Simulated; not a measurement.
Hf2Pd2Se2Br2O3:

```
Hf Pd Se Br O
1.0
     7.58666   -1.70971   -1.17576
     7.58666    1.70971   -1.17576
    -2.02446    0.00000   13.05155
Hf Pd Se Br O
2 2 2 2 3
Direct
  0.94514 0.94514 0.06144
  0.60628 0.60628 0.28309
  0.17920 0.17920 0.50964
  0.32286 0.32286 0.74307
  0.92232 0.92232 0.84566
  0.78991 0.78991 0.58800
  0.58645 0.58645 0.04520
  0.24604 0.24604 0.28651
  0.59701 0.59701 0.42127
  0.38554 0.38554 0.07302
  0.03094 0.03094 0.22169
```

The cell was built by a generator and needn't be a form met in nature.

| Item | Value |
| --- | --- |
| Program | unnamed code |
| Task | relaxation of cell and atoms |
| Functional | r2SCAN |
| Dispersion | D4 |
| Potentials or basis | built-in PAW |
| Cutoff | 500 eV (not typed: the program's choice for these potentials) |
| k mesh | 6 × 6 × 2 |
| Occupations | fermi-dirac, width 0.05 eV |
| Spin | no spin polarisation |

At the start: volume 30.04 Å³/atom.

Task: Where does the relaxation end?

Result: It ends after 29 steps and the volume is 20.91 Å³/atom (-30.4 %); space group Cm (No. 8, to 0.05 Å).

Step by step:
```tsv
step	energy change (eV)	largest force (eV/Å)	volume (Å³)
1	0.0000	0.5645	330.44
2	-0.0328	0.5080	319.28
3	-0.0649	0.2876	318.10
4	-0.0900	0.1738	311.75
5	-0.1419	0.2731	295.73
6	-0.1962	0.3628	279.39
7	-0.2501	0.2302	265.00
8	-0.2657	0.2534	250.64
9	-0.2916	0.1051	253.84
10	-0.2954	0.0990	256.58
11	-0.2991	0.0272	256.33
12	-0.3016	0.0367	254.44
13	-0.3049	0.1002	251.25
14	-0.3081	0.1036	247.92
15	-0.3128	0.1284	244.59
16	-0.3175	0.1066	241.46
17	-0.3239	0.2203	234.53
18	-0.3280	0.0444	234.28
19	-0.3294	0.0273	233.68
20	-0.3315	0.0235	232.27
21	-0.3333	0.0641	230.40
22	-0.3334	0.0285	230.69
23	-0.3337	0.0216	230.46
24	-0.3338	0.0171	230.43
25	-0.3338	0.0116	230.44
26	-0.3148	0.0070	230.44
27	-0.3150	0.0130	229.98
28	-0.3150	0.0084	230.03
29	-0.3149	0.0082	230.03
```

Final structure:
```
Hf Pd Se Br O
1.0
     6.07778   -1.69990   -0.13423
     6.07778    1.69990   -0.13423
    -0.12708    0.00000   11.13497
Hf Pd Se Br O
2 2 2 2 3
Cartesian
  11.6983 0.0000 0.1747
  7.0990 0.0000 3.1382
  1.4621 0.0000 6.1189
  4.1216 0.0000 8.2334
  11.8277 0.0000 8.5851
  9.1809 0.0000 6.4552
  7.8099 0.0000 0.0919
  3.1380 0.0000 3.2637
  6.5244 0.0000 4.9006
  4.6822 0.0000 0.4666
  0.1509 0.0000 2.4801
```

Caveat: the volume moved by over 15 %; the plane-wave basis is chosen anew once the cell has moved, so the energies of steps on either side of that aren't comparable; the PAW data sets come from PBE, with cores solved anew for the run's functional, which leaves a small shift of forces and pressure.

Time and hardware: the r2SCAN+D4 cell relaxation behind this (11 atoms in its input) took 17 min of wall time on 8 threads of Arm Neoverse V1, with a peak memory of 2.8 GiB. The command was `dft run input.yaml --threads 8 --pin off --max-ram 20480MiB --backend cpu --events-out ev --progress --plain --runs-dir out`. The host was shared, and the program was a development build.
